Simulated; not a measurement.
**3 C2H6 + 3 HCl in a periodic box: molecular dynamics**

The plan is to see how the packed molecules move, order and perhaps react. The start is relaxed first. Runs: 30 steps of 0.5 fs under a Langevin thermostat at 500 K; 60 steps of 0.5 fs at constant energy, with velocities drawn for 500 K. The molecules were packed at random to 0.702 g/cm³.

Method: DFT r2SCAN, plane waves, PAW, scalar-relativistic, no spin polarisation.

## Step 1: The system as given

The cell holds 30 atoms (C6H21Cl3): a = 7.785 Å, b = 7.785 Å, c = 7.785 Å, α = 90.00°, β = 90.00°, γ = 90.00°.

The coordinates stand in the first input below.

## Step 2: Preparing the start

Input file input.yaml:

```yaml
crystal:
  lattice:
    - [7.785443, 0.0, 0.0]
    - [0.0, 7.785443, 0.0]
    - [0.0, 0.0, 7.785443]
  atoms:
    - { symbol: C, position: [0.5840501, 0.4243735, 0.1328165] }
    - { symbol: C, position: [0.7691759, 0.4832291, 0.1573832] }
    - { symbol: H, position: [0.5541615, 0.3150295, 0.215608] }
    - { symbol: H, position: [0.4936045, 0.5272061, 0.1636221] }
    - { symbol: H, position: [0.5604701, 0.3851317, 0.0001215] }
    - { symbol: H, position: [0.7990645, 0.5925731, 0.0745917] }
    - { symbol: H, position: [0.7927558, 0.522471, 0.2900783] }
    - { symbol: H, position: [0.8596214, 0.3803966, 0.1265776] }
    - { symbol: C, position: [0.8187742, -0.0165883, 0.6988392] }
    - { symbol: C, position: [0.7509418, 0.1155388, 0.5712451] }
    - { symbol: H, position: [0.7210915, -0.0501251, 0.7939037] }
    - { symbol: H, position: [0.857353, -0.1348241, 0.6337555] }
    - { symbol: H, position: [0.9306101, 0.0324705, 0.7680481] }
    - { symbol: H, position: [0.8486245, 0.1490755, 0.4761805] }
    - { symbol: H, position: [0.6391059, 0.06648, 0.5020362] }
    - { symbol: H, position: [0.712363, 0.2337745, 0.6363288] }
    - { symbol: C, position: [0.3795449, 0.1191279, 1.0068498] }
    - { symbol: C, position: [0.2388124, -0.009457, 0.9621356] }
    - { symbol: H, position: [0.4279669, 0.1833904, 0.8918302] }
    - { symbol: H, position: [0.3319122, 0.2181468, 1.0942013] }
    - { symbol: H, position: [0.4881587, 0.0558063, 1.0692782] }
    - { symbol: H, position: [0.1903903, -0.0737196, 1.0771552] }
    - { symbol: H, position: [0.1301985, 0.0538646, 0.8997071] }
    - { symbol: H, position: [0.286445, -0.108476, 0.8747841] }
    - { symbol: Cl, position: [0.2884459, 0.7612851, 0.4647113] }
    - { symbol: H, position: [0.2034946, 0.68172, 0.3485984] }
    - { symbol: Cl, position: [0.7442613, 0.8715525, 0.1685785] }
    - { symbol: H, position: [0.75795, 0.8904235, 0.0058332] }
    - { symbol: Cl, position: [0.4240267, 0.522851, 0.7492826] }
    - { symbol: H, position: [0.3222821, 0.6391115, 0.8055058] }
basis:
  ecutwfc: 500.0
kpoints:
  mp_grid: { grid: [1, 1, 1] }
hamiltonian:
  xc: r2scan
scf:
  occupations: { method: fermi_dirac, width: 0.05 }
  lower_state_search: "off"
relax:
  f_tol: 0.3
  max_steps: 15
  adjacent_minimum: "off"
```

The run is started by

```
$ dft run input.yaml --threads 1 --pin off --max-ram 3072MiB --backend cpu --events-out ev --progress --plain --runs-dir out
```

The program printed, cut to the lines that bear on the results:

```text
Warning: RAYON_NUM_THREADS=1 ignored (pool sized by the plan → 1); use --threads N
[...]
Pseudopotentials: kind: paw
Pseudopotential: C, paw, valence charge 4, recommended cutoff 500 eV (meta_gga), C.paw
Pseudopotential: H, paw, valence charge 1, recommended cutoff 500 eV (meta_gga), H.paw
Pseudopotential: Cl, paw, valence charge 7, recommended cutoff 500 eV (meta_gga), Cl.paw
Functional definition: r2SCAN
[...]
Crystal: 30 atoms, lattice volume = 471.900 Å³
Basis set: ecut = 500 eV, 11981 PW (Γ), exchange–correlation on 240×240×240 points (64 copies of the dense FFT grid, shifted against one another)
Bands: 63, of which v1, the nominal top of the filled ones, is band 33 counted from 1 (32 counted from 0)
[...]
relax step   1: F+E_penalty+E_count = -5102.74414091 eV  Δ(F+E_penalty+E_count) = +0.000e0 eV  max|allowed force component| = 7.547e-1 eV/Å  Δτ_max = 0.0000 Å  (7 SCF iters, dr2 threshold 1.00e-4 eV, accepted)
[...]
relax step   2: F+E_penalty+E_count = -5103.01263720 eV  Δ(F+E_penalty+E_count) = -2.685e-1 eV  max|allowed force component| = 3.871e-1 eV/Å  Δτ_max = 0.1950 Å  (8 SCF iters, accepted)
[...]
relax step   3: F+E_penalty+E_count = -5103.23138173 eV  Δ(F+E_penalty+E_count) = -2.187e-1 eV  max|allowed force component| = 2.418e-1 eV/Å  Δτ_max = 0.2000 Å  (8 SCF iters, accepted)
[...]
SCF iter   1: F=-5103.285437 eV  HF=-5103.377620 eV  |F-HF|=9.22e-2  |Δ(HF+E_count)|=         —  Δρ=1.17e-2  dr2=2.98e-1  dr2_τ=9.68e-1  ethr=4.31e-4  ⟨swp⟩=1.0  Hψ=161  notcnv=0  defer=1
[...]
```

## Step 3: The log goes on: start relaxed

Output, continued:

```text
preconditioner: auto → Resta (q_TF=auto, 1.966 Å⁻¹)  ε∞=2.3  [insulator: Δε(μ)=6.210 eV  Ē_g=11.980 eV  σ=0.050 eV  W_gap=1.00  n_scr=56 (ndim 8)  ℏωp=13.9 eV  f_vac=0.333  D(μ)=0.00/eV (n_scr^D=0)  ε∞_Penn≈2.3  vacuum switching on, ρ_ref=1.0e-2 e/Å³]
SCF iter   2: F=-5103.348183 eV  HF=-5103.350696 eV  |F-HF|=2.51e-3  |Δ(HF+E_count)|=   2.69e-2  Δρ=5.80e-3  dr2=6.95e-2  dr2_τ=2.58e-3  ethr=4.31e-4  ⟨swp⟩=3.0  Hψ=82  notcnv=0  defer=1
SCF iter   3: F=-5103.355827 eV  HF=-5103.357642 eV  |F-HF|=1.81e-3  |Δ(HF+E_count)|=   6.95e-3  Δρ=1.01e-3  dr2=4.83e-3  dr2_τ=5.80e-4  ethr=1.05e-4  ⟨swp⟩=3.0  Hψ=70  notcnv=0  defer=1
SCF iter   4: F=-5103.357537 eV  HF=-5103.357368 eV  |F-HF|=1.69e-4  |Δ(HF+E_count)|=   2.74e-4  Δρ=3.19e-4  dr2=3.45e-4  dr2_τ=1.28e-5  ethr=7.32e-6  ⟨swp⟩=2.0  Hψ=76  notcnv=0  defer=1
SCF iter   5: F=-5103.357613 eV  HF=-5103.357605 eV  |F-HF|=7.42e-6  |Δ(HF+E_count)|=   2.37e-4  Δρ=6.58e-5  dr2=1.86e-5  dr2_τ=2.80e-6  ethr=5.23e-7  ⟨swp⟩=2.0  Hψ=74  notcnv=0  defer=1
SCF iter   6: F=-5103.357594 eV  HF=-5103.357593 eV  |F-HF|=8.53e-7  |Δ(HF+E_count)|=   1.23e-5  Δρ=2.24e-5  dr2=2.42e-6  dr2_τ=4.49e-7  ethr=2.82e-8  ⟨swp⟩=2.0  Hψ=67  notcnv=0  defer=1
SCF iter   7: F=-5103.357595 eV  HF=-5103.357594 eV  |F-HF|=2.18e-7  |Δ(HF+E_count)|=   1.56e-6  Δρ=4.49e-6  dr2=1.06e-7  dr2_τ=1.02e-8  ethr=3.66e-9  ⟨swp⟩=2.0  Hψ=65  notcnv=0  defer=1
SCF iter   8: F=-5103.357595 eV  HF=-5103.357595 eV  |F-HF|=7.77e-9  |Δ(HF+E_count)|=   2.55e-7  Δρ=1.06e-6  dr2=6.66e-9  dr2_τ=4.45e-10  ethr=1.52e-10  ⟨swp⟩=5.0  Hψ=154  notcnv=0
SCF 4 converged in 8 iterations: F = -5103.357595 eV  dr2 = 6.66e-9
relax step   4: F+E_penalty+E_count = -5103.35759459 eV  Δ(F+E_penalty+E_count) = -1.262e-1 eV  max|allowed force component| = 4.158e-1 eV/Å  Δτ_max = 0.1946 Å  (8 SCF iters, accepted)
iter 1 solved again at ethr=1.18e-3 eV; its pass at ethr=3.10e-3 eV (dr2=7.78e-1 eV) is discarded
SCF iter   1: F=-5103.279171 eV  HF=-5103.440535 eV  |F-HF|=1.61e-1  |Δ(HF+E_count)|=         —  Δρ=1.93e-2  dr2=8.49e-1  dr2_τ=1.58e0  ethr=1.18e-3  ⟨swp⟩=1.0  Hψ=194  notcnv=0
automatic band count: iteration 1 solves 38 bands in place of 63: the levels show a gap, and the empty bands left out lie too high to hold charge; the band table lists the bands solved (type scf.n_extra_bands for more)
preconditioner: auto → Resta (q_TF=auto, 1.966 Å⁻¹)  ε∞=2.3  [insulator: Δε(μ)=6.336 eV  Ē_g=11.999 eV  σ=0.050 eV  W_gap=1.00  n_scr=56 (ndim 8)  ℏωp=13.9 eV  f_vac=0.332  D(μ)=0.00/eV (n_scr^D=0)  ε∞_Penn≈2.3  vacuum switching on, ρ_ref=1.0e-2 e/Å³]
SCF iter   2: F=-5103.446030 eV  HF=-5103.438909 eV  |F-HF|=7.12e-3  |Δ(HF+E_count)|=   1.63e-3  Δρ=9.39e-3  dr2=1.76e-1  dr2_τ=8.54e-3  ethr=1.18e-3  ⟨swp⟩=3.0  Hψ=82  notcnv=0
SCF iter   3: F=-5103.465732 eV  HF=-5103.466786 eV  |F-HF|=1.05e-3  |Δ(HF+E_count)|=   2.79e-2  Δρ=1.56e-3  dr2=8.49e-3  dr2_τ=1.36e-3  ethr=2.66e-4  ⟨swp⟩=3.0  Hψ=73  notcnv=0  defer=1
SCF iter   4: F=-5103.468553 eV  HF=-5103.467992 eV  |F-HF|=5.61e-4  |Δ(HF+E_count)|=   1.21e-3  Δρ=4.29e-4  dr2=5.13e-4  dr2_τ=3.76e-5  ethr=1.29e-5  ⟨swp⟩=2.0  Hψ=73  notcnv=0  defer=1
SCF iter   5: F=-5103.468667 eV  HF=-5103.468646 eV  |F-HF|=2.11e-5  |Δ(HF+E_count)|=   6.53e-4  Δρ=9.69e-5  dr2=4.66e-5  dr2_τ=7.06e-6  ethr=7.78e-7  ⟨swp⟩=2.0  Hψ=74  notcnv=0  defer=1
SCF iter   6: F=-5103.468651 eV  HF=-5103.468645 eV  |F-HF|=6.42e-6  |Δ(HF+E_count)|=   1.11e-6  Δρ=2.80e-5  dr2=4.55e-6  dr2_τ=6.29e-7  ethr=7.06e-8  ⟨swp⟩=2.0  Hψ=66  notcnv=0  defer=1
SCF iter   7: F=-5103.468653 eV  HF=-5103.468652 eV  |F-HF|=5.25e-7  |Δ(HF+E_count)|=   7.48e-6  Δρ=6.23e-6  dr2=2.78e-7  dr2_τ=1.92e-8  ethr=6.90e-9  ⟨swp⟩=2.0  Hψ=70  notcnv=0  defer=1
SCF iter   8: F=-5103.468653 eV  HF=-5103.468653 eV  |F-HF|=1.06e-8  |Δ(HF+E_count)|=   6.05e-7  Δρ=1.59e-6  dr2=1.32e-8  dr2_τ=1.45e-9  ethr=1.52e-10  ⟨swp⟩=5.0  Hψ=165  notcnv=0
SCF 5 converged in 8 iterations: F = -5103.468653 eV  dr2 = 1.32e-8
relax step   5: F+E_penalty+E_count = -5103.46865266 eV  Δ(F+E_penalty+E_count) = -1.111e-1 eV  max|allowed force component| = 2.606e-1 eV/Å  Δτ_max = 0.2000 Å  (8 SCF iters, accepted)
iter 1 solved again at ethr=2.01e-11 eV; its pass at ethr=3.10e-3 eV (dr2=1.32e-8 eV) is discarded
SCF iter   1: F=-5103.468653 eV  HF=-5103.468653 eV  |F-HF|=1.06e-8  |Δ(HF+E_count)|=         —  Δρ=1.59e-6  dr2=1.32e-8  dr2_τ=1.45e-9  ethr=2.01e-11  ⟨swp⟩=1.0  Hψ=251  notcnv=0  defer=26
preconditioner: auto → Resta (q_TF=auto, 1.966 Å⁻¹)  ε∞=1.9  [insulator: Δε(μ)=6.441 eV  Ē_g=15.020 eV  σ=0.050 eV  W_gap=1.00  n_scr=56 (ndim 8)  ℏωp=13.9 eV  f_vac=0.329  D(μ)=0.00/eV (n_scr^D=0)  ε∞_Penn≈1.9  vacuum switching on, ρ_ref=1.6e-2 e/Å³]
SCF iter   2: F=-5103.468653 eV  HF=-5103.468653 eV  |F-HF|=5.67e-9  |Δ(HF+E_count)|=   8.92e-9  Δρ=6.76e-7  dr2=2.47e-9  dr2_τ=1.49e-10  ethr=2.01e-11  ⟨swp⟩=4.0  Hψ=137  notcnv=0
SCF 6 converged in 2 iterations: F = -5103.468653 eV  dr2 = 2.47e-9
SCF converged after 2 iterations
Free energy (F): -5103.468653 eV
Harris-Foulkes:  -5103.468653 eV  (|F-HF|=5.67e-9)
Internal energy: -5103.468653 eV  (E = F + TS)
E sigma→0 (E₀):  -5103.468653 eV
Fermi energy:    -1.391605 eV
--- Per-component energies (eV) ---
  E_band       = -594.472470
  E_kinetic    = 1319.688889
  E_local      = -3805.826585  (includes V_loc(G=0)·N_el)
  E_nonlocal   = 281.086746
  E_hartree    = 1330.009979
  E_xc         = -785.305993
  E_vxc        = -1068.361171  (∫ρ·V_xc dr)
  E_paw        = -2617.454839  (= ΣΔE_a)
  E_vpaw       = -42.995321  (= ΣTr[D̂ρ^β])
  E_aug_tail   = -0.009955  (compensation charges beyond the density's cutoff)
  E_vtau       = 61.924335  (kinetic-family band-sum trace: ∫τ·v_τ [+ j·A + Jᵃ·Aᵃ] dr)
  E_ewald      = -825.099031
  E_core_change = -0.557863  (= ΣΔE_core)
  E_smearing   = -0.000000  (= −TS)
  E_closure    = -0.000000  (closes the sum)
  Σ components = -5103.468653   (vs F -5103.468653, Δ=0.00e0)
--- Forces (eV/Å), atoms counted from 1 ---
  atom   1  C      0.02429544     0.03711474    -0.03388376
  atom   2  C      0.11759925    -0.10244939    -0.08847260
  atom   3  H      0.08435014     0.03810140     0.02004157
  atom   4  H     -0.06517493     0.03586725     0.03060982
  atom   5  H      0.09600198     0.03030564     0.13589165
  atom   6  H     -0.03757686    -0.12007358     0.07077809
  atom   7  H     -0.05972338    -0.00596701    -0.00348115
  atom   8  H      0.01745845     0.05914059     0.01535087
  atom   9  C     -0.03581727    -0.02404240    -0.01811086
  atom  10  C      0.02605988     0.02772557     0.07587245
  atom  11  H     -0.00722008     0.01556404    -0.09999723
  atom  12  H     -0.03825624     0.01532925     0.04449066
  atom  13  H     -0.02554644     0.01675192    -0.06340659
  atom  14  H     -0.03876907    -0.04056775     0.06446540
  atom  15  H      0.00835047    -0.02336370    -0.01059132
  atom  16  H      0.00556311    -0.04481985    -0.03747748
  atom  17  C      0.00103529    -0.10219574    -0.05092742
  atom  18  C     -0.10065155    -0.03337706     0.05370379
  atom  19  H      0.01038395    -0.00856680     0.00178978
  atom  20  H     -0.04651637    -0.01350069     0.01510011
  atom  21  H     -0.06705943     0.03202894    -0.02933250
  atom  22  H      0.05893246     0.05582602    -0.10819463
  atom  23  H      0.09973585    -0.01012001     0.04230662
  atom  24  H      0.01521143     0.03826775     0.01356511
  atom  25  Cl    -0.12927938    -0.07771210    -0.11086807
  atom  26  H      0.05660284     0.11457270     0.10396092
  atom  27  Cl    -0.00576436     0.06190388    -0.10602224
  atom  28  H      0.00668086     0.03483630     0.13447939
  atom  29  Cl    -0.23152698     0.21992069     0.08724415
  atom  30  H      0.26061994    -0.22652127    -0.14888814
  max |Σ_I F_I| component: 2.07e-5 eV/Å
--- Relaxed structure (5 steps of the walk, 5 accepted, 0 SCFs on fresh bases) ---
  F+E_penalty+E_count = -5103.46865266 eV   max|allowed force component| = 2.606e-1 eV/Å
  atoms:
    - { symbol: C, position: [0.6134302054642584, 0.4239974622542362, 0.15675302758954254] }
    - { symbol: C, position: [0.7995645429504228, 0.48155312772929276, 0.17233549648936267] }
    - { symbol: H, position: [0.5827537651538943, 0.3201668192360426, 0.24580042125285922] }
    - { symbol: H, position: [0.5263296499057234, 0.5305048629585516, 0.18327470992780712] }
    - { symbol: H, position: [0.5848183234804907, 0.37815776494622966, 0.027479218346030742] }
    - { symbol: H, position: [0.8293395729963298, 0.5833400496768062, 0.08020757331553825] }
    - { symbol: H, position: [0.8283755507287879, 0.5316434454780722, 0.3001718548148075] }
    - { symbol: H, position: [0.8862904111260047, 0.37408955117315457, 0.14777101900696804] }
    - { symbol: C, position: [0.7838196439735727, -0.025030744921414026, 0.7039878752676962] }
    - { symbol: C, position: [0.7324579777866151, 0.10721316282257815, 0.5692376516483748] }
    - { symbol: H, position: [0.675249008223949, -0.055762306731860466, 0.7881824287036427] }
    - { symbol: H, position: [0.8272589612155786, -0.14442190481463993, 0.6447565932651926] }
    - { symbol: H, position: [0.8885034884638413, 0.023301508142786018, 0.7836530368321385] }
    - { symbol: H, position: [0.8384661809967775, 0.13279085238122582, 0.480661199775891] }
    - { symbol: H, position: [0.6232698186373392, 0.06260169273709708, 0.4936844824465207] }
    - { symbol: H, position: [0.6964426191266212, 0.2292137856814319, 0.6285756891184285] }
    - { symbol: C, position: [0.3642334771821449, 0.10786633565947756, 1.0009167124710645] }
    - { symbol: C, position: [0.22923163263143262, -0.02486877494156365, 0.9531576777207179] }
    - { symbol: H, position: [0.4131547274976693, 0.1732117781181627, 0.8870517165561592] }
    - { symbol: H, position: [0.3118029133743478, 0.20621062655237557, 1.0856062559283213] }
    - { symbol: H, position: [0.4726402046248068, 0.04921286193203646, 1.0676141101742778] }
    - { symbol: H, position: [0.17696683591344425, -0.08826400364881366, 1.06684973283653] }
    - { symbol: H, position: [0.1219143520194621, 0.03397266868281179, 0.8847617522721076] }
    - { symbol: H, position: [0.28226006274577564, -0.12339090824000203, 0.8682712357571083] }
    - { symbol: Cl, position: [0.2358029345196019, 0.809887054618802, 0.43181934998474497] }
    - { symbol: H, position: [0.15792419051162243, 0.6980930938069627, 0.3385308672415605] }
    - { symbol: Cl, position: [0.7984403238272495, 0.9482901490288017, 0.1720672929049515] }
    - { symbol: H, position: [0.7944913219165565, 0.9212911379033383, 0.008628697014833408] }
    - { symbol: Cl, position: [0.4758191248025715, 0.5343275550212021, 0.7156196322189728] }
    - { symbol: H, position: [0.3546054782031084, 0.6326406967568184, 0.7721599891178487] }
```

It took 2.2 min on 1 thread of Intel Xeon Platinum 8488C (Sapphire Rapids), shared host; peak memory 1.4 GiB.

Step by step:

| step | energy from step 1 (eV/cell) | largest force component (eV/Å) |
| --- | --- | --- |
| 1 | 0.0000 | 0.7547 |
| 2 | -0.2685 | 0.3871 |
| 3 | -0.4872 | 0.2418 |
| 4 | -0.6135 | 0.4158 |
| 5 | -0.7245 | 0.2606 |

Step 1 is the start.

Largest move: Cl27, 0.73 Å.

## Step 4: Run 1

30 steps of 0.5 fs under a Langevin thermostat at 500 K, from the relaxed start.

Input file input.yaml:

```yaml
crystal:
  lattice:
    - [7.785443, 0.0, 0.0]
    - [0.0, 7.785443, 0.0]
    - [0.0, 0.0, 7.785443]
  atoms:
    - { symbol: C, position: [0.61343021, 0.42399746, 0.15675303] }
    - { symbol: C, position: [0.79956454, 0.48155313, 0.1723355] }
    - { symbol: H, position: [0.58275377, 0.32016682, 0.24580042] }
    - { symbol: H, position: [0.52632965, 0.53050486, 0.18327471] }
    - { symbol: H, position: [0.58481832, 0.37815776, 0.02747922] }
    - { symbol: H, position: [0.82933957, 0.58334005, 0.08020757] }
    - { symbol: H, position: [0.82837555, 0.53164345, 0.30017185] }
    - { symbol: H, position: [0.88629041, 0.37408955, 0.14777102] }
    - { symbol: C, position: [0.78381964, -0.02503074, 0.70398788] }
    - { symbol: C, position: [0.73245798, 0.10721316, 0.56923765] }
    - { symbol: H, position: [0.67524901, -0.05576231, 0.78818243] }
    - { symbol: H, position: [0.82725896, -0.1444219, 0.64475659] }
    - { symbol: H, position: [0.88850349, 0.02330151, 0.78365304] }
    - { symbol: H, position: [0.83846618, 0.13279085, 0.4806612] }
    - { symbol: H, position: [0.62326982, 0.06260169, 0.49368448] }
    - { symbol: H, position: [0.69644262, 0.22921379, 0.62857569] }
    - { symbol: C, position: [0.36423348, 0.10786634, 1.00091671] }
    - { symbol: C, position: [0.22923163, -0.02486877, 0.95315768] }
    - { symbol: H, position: [0.41315473, 0.17321178, 0.88705172] }
    - { symbol: H, position: [0.31180291, 0.20621063, 1.08560626] }
    - { symbol: H, position: [0.4726402, 0.04921286, 1.06761411] }
    - { symbol: H, position: [0.17696684, -0.088264, 1.06684973] }
    - { symbol: H, position: [0.12191435, 0.03397267, 0.88476175] }
    - { symbol: H, position: [0.28226006, -0.12339091, 0.86827124] }
    - { symbol: Cl, position: [0.23580293, 0.80988705, 0.43181935] }
    - { symbol: H, position: [0.15792419, 0.69809309, 0.33853087] }
    - { symbol: Cl, position: [0.79844032, 0.94829015, 0.17206729] }
    - { symbol: H, position: [0.79449132, 0.92129114, 0.0086287] }
    - { symbol: Cl, position: [0.47581912, 0.53432756, 0.71561963] }
    - { symbol: H, position: [0.35460548, 0.6326407, 0.77215999] }
basis:
  ecutwfc: 500.0
kpoints:
  mp_grid: { grid: [1, 1, 1] }
hamiltonian:
  xc: r2scan
scf:
  occupations: { method: fermi_dirac, width: 0.05 }
  lower_state_search: "off"
md:
  timestep: 0.5
  n_steps: 30
  ensemble: nvt_langevin
  temperature: 500.0
  initial_velocities: maxwell_boltzmann
  seed: 681448
  friction: 0.02
```

The run is started by

```
$ dft run input.yaml --threads 1 --pin off --max-ram 3072MiB --backend cpu --events-out ev --progress --plain --runs-dir out
```

The program printed, cut to the lines that bear on the results:

```text
Warning: md: disabling space-group detection — thermal motion breaks the input geometry's symmetry, so no spatial operation reduces the k-mesh or symmetrises the density; time reversal is kept, so that k and −k are solved as one point where they differ and the mesh holds both, and exact [...]
Warning: RAYON_NUM_THREADS=1 ignored (pool sized by the plan → 1); use --threads N
[...]
[... 3 set-up lines as earlier in the session ...]
[...]
md step     2: t =     1.00 fs  T =   445.9 K  F+E_penalty+E_count = -5103.25770383 eV  E_kin = 1.729095 eV  (7 SCF iters)
[...]
md step     4: t =     2.00 fs  T =   346.6 K  F+E_penalty+E_count = -5102.83517226 eV  E_kin = 1.343989 eV  (7 SCF iters)
[...]
md step     6: t =     3.00 fs  T =   290.2 K  F+E_penalty+E_count = -5102.64937799 eV  E_kin = 1.125387 eV  (5 SCF iters)
[...]
md step     7: t =     3.50 fs  T =   281.1 K  F+E_penalty+E_count = -5102.68059943 eV  E_kin = 1.089994 eV  (5 SCF iters)
[...]
md step     8: t =     4.00 fs  T =   271.7 K  F+E_penalty+E_count = -5102.74266132 eV  E_kin = 1.053466 eV  (5 SCF iters)
```

## Step 5: More of the same log: dynamics from the start

Output, continued, cut to the lines that bear on the results:

```text
[...]
md step     9: t =     4.50 fs  T =   275.5 K  F+E_penalty+E_count = -5102.79736055 eV  E_kin = 1.068461 eV  (5 SCF iters)
[...]
md step    14: t =     7.00 fs  T =   241.9 K  F+E_penalty+E_count = -5102.67022844 eV  E_kin = 0.937997 eV  (5 SCF iters)
[...]
md step    19: t =     9.50 fs  T =   309.1 K  F+E_penalty+E_count = -5102.79061325 eV  E_kin = 1.198697 eV  (5 SCF iters)
[...]
  atom   3  H      0.13261730     0.48951393     0.31490433
  atom   4  H     -0.77292419     0.64140450     0.28278219
  atom   5  H      0.65833140     0.73622143     0.42813454
  atom   6  H     -0.61420442     0.11179763    -0.13961021
  atom   7  H      0.31585190    -0.21751506     0.17415492
  atom   8  H     -0.79407747    -0.34681950     0.46742580
[...]
--- MD trajectory: 30 steps, t = 0.0 → 15.0 fs ---
  final state: T = 269.7 K   F+E_penalty+E_count = -5102.71747709 eV   E_kin = 1.045836 eV
```

It took 9.8 min on 1 thread of Intel Xeon Platinum 8488C (Sapphire Rapids), shared host; peak memory 1.4 GiB.

(Part 1 of 3 ends here.)
